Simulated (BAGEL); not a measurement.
# C2H8BN (SMILES BN(C)C): B3LYP/6-31G(d) (density fitting with cc-pvqz-jkfit, spherical functions)

Aim: the energy change on altering one bond length of C2H8BN at B3LYP/6-31G* (density fitting with cc-pvqz-jkfit, spherical functions), from 2 runs. 

Program for the calculation: BAGEL 1.2.2.

**1. Starting point**

The species is C2H8BN (12 atoms), meant as a singlet with charge 0. As SMILES, `BN(C)C`. The coordinates come from a PBE0-D4/def2-TZVP relaxation.

Bond lengths: B1–N2 1.385 Å, N2–C3 1.445 Å, N2–C4 1.445 Å, B1–H5 1.198 Å, B1–H6 1.198 Å, C3–H7 1.096 Å, C3–H8 1.088 Å, C3–H9 1.096 Å, C4–H10 1.096 Å, C4–H11 1.088 Å, C4–H12 1.096 Å. Some angles: B1–N2–C3 123.4°, B1–N2–C4 123.4°, C3–N2–C4 113.1°, N2–B1–H5 118.9°, N2–B1–H6 118.9°, N2–C3–H7 110.9°, N2–C3–H8 109.9°, N2–C3–H9 110.9°, N2–C4–H10 110.9°, N2–C4–H11 109.9°.

**2. A single-point energy at B3LYP/6-31G(d) (density fitting with cc-pvqz-jkfit, spherical functions)**

input.json

```json
{ "bagel": [

{
  "title": "molecule",
  "basis": "6-31gs.json",
  "df_basis": "cc-pvqz-jkfit",
  "angstrom": true,
  "geometry": [
    { "atom": "B", "xyz": [      -0.114400,       1.570600,       0.019700 ] },
    { "atom": "N", "xyz": [      -0.008500,       0.190000,       0.004900 ] },
    { "atom": "C", "xyz": [      -0.578000,      -0.663300,       1.022900 ] },
    { "atom": "C", "xyz": [       0.682700,      -0.544600,      -1.030100 ] },
    { "atom": "H", "xyz": [       0.389000,       2.200100,      -0.866100 ] },
    { "atom": "H", "xyz": [      -0.706400,       2.097000,       0.918000 ] },
    { "atom": "H", "xyz": [      -1.301000,      -1.362400,       0.586800 ] },
    { "atom": "H", "xyz": [      -1.083500,      -0.057600,       1.772800 ] },
    { "atom": "H", "xyz": [       0.201000,      -1.257500,       1.514800 ] },
    { "atom": "H", "xyz": [       0.002400,      -1.239300,      -1.536500 ] },
    { "atom": "H", "xyz": [       1.089600,       0.147000,      -1.765500 ] },
    { "atom": "H", "xyz": [       1.504000,      -1.135200,      -0.607700 ] }
  ]
},

{ "title": "ks", "xc_func": "b3lyp" },

{ "title": "print", "file": "orbitals.molden", "orbitals": true }

]}
```

The basis set 6-31G* is read from a file made from the Basis Set Exchange's data (not shown).

Launch:

```bash
$ BAGEL_NUM_THREADS=1 BAGEL input.json > input.out
```

The program printed:

```text
* using 1 threads per process

  ===============================================================
  ===============================================================

  *** Geometry ***

  { "atom" : "B", "xyz" : [     -0.216185,      2.968004,      0.037228 ] },
  { "atom" : "N", "xyz" : [     -0.016063,      0.359048,      0.009260 ] },
  { "atom" : "C", "xyz" : [     -1.092262,     -1.253455,      1.933001 ] },
  { "atom" : "C", "xyz" : [      1.290116,     -1.029145,     -1.946607 ] },
  { "atom" : "H", "xyz" : [      0.735103,      4.157586,     -1.636692 ] },
  { "atom" : "H", "xyz" : [     -1.334903,      3.962756,      1.734769 ] },
  { "atom" : "H", "xyz" : [     -2.458534,     -2.574563,      1.108891 ] },
  { "atom" : "H", "xyz" : [     -2.047518,     -0.108848,      3.350106 ] },
  { "atom" : "H", "xyz" : [      0.379835,     -2.376331,      2.862557 ] },
  { "atom" : "H", "xyz" : [      0.004535,     -2.341938,     -2.903564 ] },
  { "atom" : "H", "xyz" : [      2.059046,      0.277790,     -3.336311 ] },
  { "atom" : "H", "xyz" : [      2.842148,     -2.145217,     -1.148387 ] },

  Number of auxiliary basis functions:      832

  Since a DF basis is specified, we compute 2- and 3-index integrals:
    o Being stored without compression. Storage requirement is 0.035 GB

  Number of basis functions:       72
  Number of electrons      :       32

    * METHOD: MOLECULE                             1.01

  *** Kohn-Sham DFT ***

    * Removing 22840 points whose weight is below 1.00e-10
    * Grid points: 156032

  === Nuclear Repulsion ===
   121.9334609583

       - DIIS with orbital gradients will be used.

  === KS iteration (b3lyp / 6-31gs.json) ===
      0       -127.56832953          0.18611554           0.65
      1       -130.38712248          0.13086742           0.61
      2       -134.70015732          0.18165683           0.55
      3       -150.69332278          0.12223092           0.54
      4       -155.18985680          0.13073640           0.55
      5       -152.35808133          0.13647494           0.54
      6       -158.43564100          0.08482922           0.57
      7       -160.42386965          0.02398178           0.54
      8       -160.64145231          0.00680035           0.54
      9       -160.64491328          0.00565870           0.57
     10       -160.65486213          0.00084060           0.54
     11       -160.65505195          0.00017245           0.71
     12       -160.65506390          0.00003964           0.59
     13       -160.65506448          0.00001431           0.56
     14       -160.65506455          0.00000250           0.54
     15       -160.65506455          0.00000081           0.55
     16       -160.65506455          0.00000014           0.58
     17       -160.65506455          0.00000006           0.54
     18       -160.65506455          0.00000003           0.58
     19       -160.65506455          0.00000000           0.54
    * SCF iteration converged.

    * Permanent dipole moment:
           (   -0.061692,     0.804870,     0.008674) a.u.

    * METHOD: KS                                  12.74

    * METHOD: PRINT                                0.01

  ===============================================================
```

Wall time 14 s (1 thread of Intel Xeon Platinum 8259CL at 2.50GHz (Skylake/Cascade Lake), shared host); peak memory 0.51 GiB.

**3. The distorted shape**

input.json

```json
{ "bagel": [

{
  "title": "molecule",
  "basis": "6-31gs.json",
  "df_basis": "cc-pvqz-jkfit",
  "angstrom": "true",
  "geometry": [
    { "atom": "B", "xyz": [    0.037249,    1.388891,   -0.205268 ] },
    { "atom": "N", "xyz": [    0.143149,    0.008291,   -0.220068 ] },
    { "atom": "C", "xyz": [   -0.426351,   -0.845009,    0.797932 ] },
    { "atom": "C", "xyz": [    0.834349,   -0.726309,   -1.255068 ] },
    { "atom": "H", "xyz": [    0.540649,    2.018391,   -1.091068 ] },
    { "atom": "H", "xyz": [   -0.554751,    1.915291,    0.693032 ] },
    { "atom": "H", "xyz": [   -1.149351,   -1.544109,    0.361832 ] },
    { "atom": "H", "xyz": [   -1.083500,   -0.057600,    1.772800 ] },
    { "atom": "H", "xyz": [    0.352649,   -1.439209,    1.289832 ] },
    { "atom": "H", "xyz": [    0.154049,   -1.421009,   -1.761468 ] },
    { "atom": "H", "xyz": [    1.241249,   -0.034709,   -1.990468 ] },
    { "atom": "H", "xyz": [    1.655649,   -1.316909,   -0.832668 ] }
  ]
},
{
  "title": "ks",
  "xc_func": "b3lyp"
},
{
  "title": "print",
  "file": "orbitals.molden",
  "orbitals": "true"
}

]}
```

The basis set 6-31G* is read from a file made from the Basis Set Exchange's data (not shown).

Launch:

```bash
$ BAGEL_NUM_THREADS=1 BAGEL input.json > input.out
```

The program printed:

```text
* using 1 threads per process

  ===============================================================
  ===============================================================

  *** Geometry ***

  { "atom" : "B", "xyz" : [      0.070390,      2.624624,     -0.387900 ] },
  { "atom" : "N", "xyz" : [      0.270512,      0.015668,     -0.415868 ] },
  { "atom" : "C", "xyz" : [     -0.805687,     -1.596836,      1.507873 ] },
  { "atom" : "C", "xyz" : [      1.576691,     -1.372525,     -2.371735 ] },
  { "atom" : "H", "xyz" : [      1.021679,      3.814206,     -2.061820 ] },
  { "atom" : "H", "xyz" : [     -1.048327,      3.619375,      1.309641 ] },
  { "atom" : "H", "xyz" : [     -2.171959,     -2.917943,      0.683763 ] },
  { "atom" : "H", "xyz" : [     -2.047518,     -0.108848,      3.350106 ] },
  { "atom" : "H", "xyz" : [      0.666410,     -2.719711,      2.437429 ] },
  { "atom" : "H", "xyz" : [      0.291110,     -2.685318,     -3.328692 ] },
  { "atom" : "H", "xyz" : [      2.345621,     -0.065591,     -3.761439 ] },
  { "atom" : "H", "xyz" : [      3.128723,     -2.488597,     -1.573514 ] },

  Number of auxiliary basis functions:      832

  Since a DF basis is specified, we compute 2- and 3-index integrals:
    o Being stored without compression. Storage requirement is 0.035 GB

  Number of basis functions:       72
  Number of electrons      :       32

    * METHOD: MOLECULE                             1.19

  *** Kohn-Sham DFT ***

    * Removing 22432 points whose weight is below 1.00e-10
    * Grid points: 156440

  === Nuclear Repulsion ===
   120.8345242173

       - DIIS with orbital gradients will be used.

  === KS iteration (b3lyp / 6-31gs.json) ===
      0       -127.03512910          0.18125427           0.62
      1       -128.43367967          0.12676530           0.55
      2       -130.45675520          0.20040256           0.54
      3       -147.24508828          0.13986264           0.53
      4       -151.27396043          0.13354293           0.54
      5       -151.04662625          0.13870796           0.53
      6       -151.07698877          0.13867701           0.54
      7       -124.98530249          0.19699778           0.53
      8       -159.52477805          0.04893282           0.54
      9       -159.66283131          0.05066389           0.54
     10       -160.60797904          0.00438444           0.54
     11       -160.61336359          0.00346617           0.53
     12       -160.61749054          0.00075654           0.62
     13       -160.61767349          0.00020068           0.53
     14       -160.61768385          0.00013471           0.53
     15       -160.61769055          0.00004356           0.54
     16       -160.61769112          0.00000337           0.53
     17       -160.61769113          0.00000133           0.53
     18       -160.61769113          0.00000054           0.53
     19       -160.61769113          0.00000017           0.53
     20       -160.61769113          0.00000005           0.53
     21       -160.61769113          0.00000003           0.54
     22       -160.61769113          0.00000000           0.55
    * SCF iteration converged.

    * Permanent dipole moment:
           (   -0.118220,     0.830132,     0.097273) a.u.

    * METHOD: KS                                  13.79

    * METHOD: PRINT                                0.01

  ===============================================================
```

Wall time 15 s (1 thread of Intel Xeon Platinum 8259CL at 2.50GHz (Skylake/Cascade Lake), shared host); peak memory 0.52 GiB.

**4. What came out**

Level: B3LYP/6-31G* (density fitting with cc-pvqz-jkfit, spherical functions).

| quantity | value |
| --- | --- |
| first shape: total energy | -160.65506 Eh |
| first shape: dipole moment | 2.05 D |
| first shape: HOMO energy | -6.99 eV |
| first shape: LUMO energy | 0.67 eV |
| first shape: HOMO–LUMO gap | 7.66 eV |
| distorted shape: total energy | -160.61769 Eh |
| distorted shape: dipole moment | 2.15 D |
| distorted shape: HOMO energy | -7.05 eV |
| distorted shape: LUMO energy | 0.65 eV |
| distorted shape: HOMO–LUMO gap | 7.69 eV |
| energy change with the C3–H8 bond stretched from 1.088 to 1.415 Å | 1.017 eV |

**Reading.** With the C3–H8 bond stretched from 1.088 to 1.415 Å the energy rises by 1.02 eV (23 kcal/mol). The first shape isn't relaxed at this level, so the change isn't measured from a minimum.
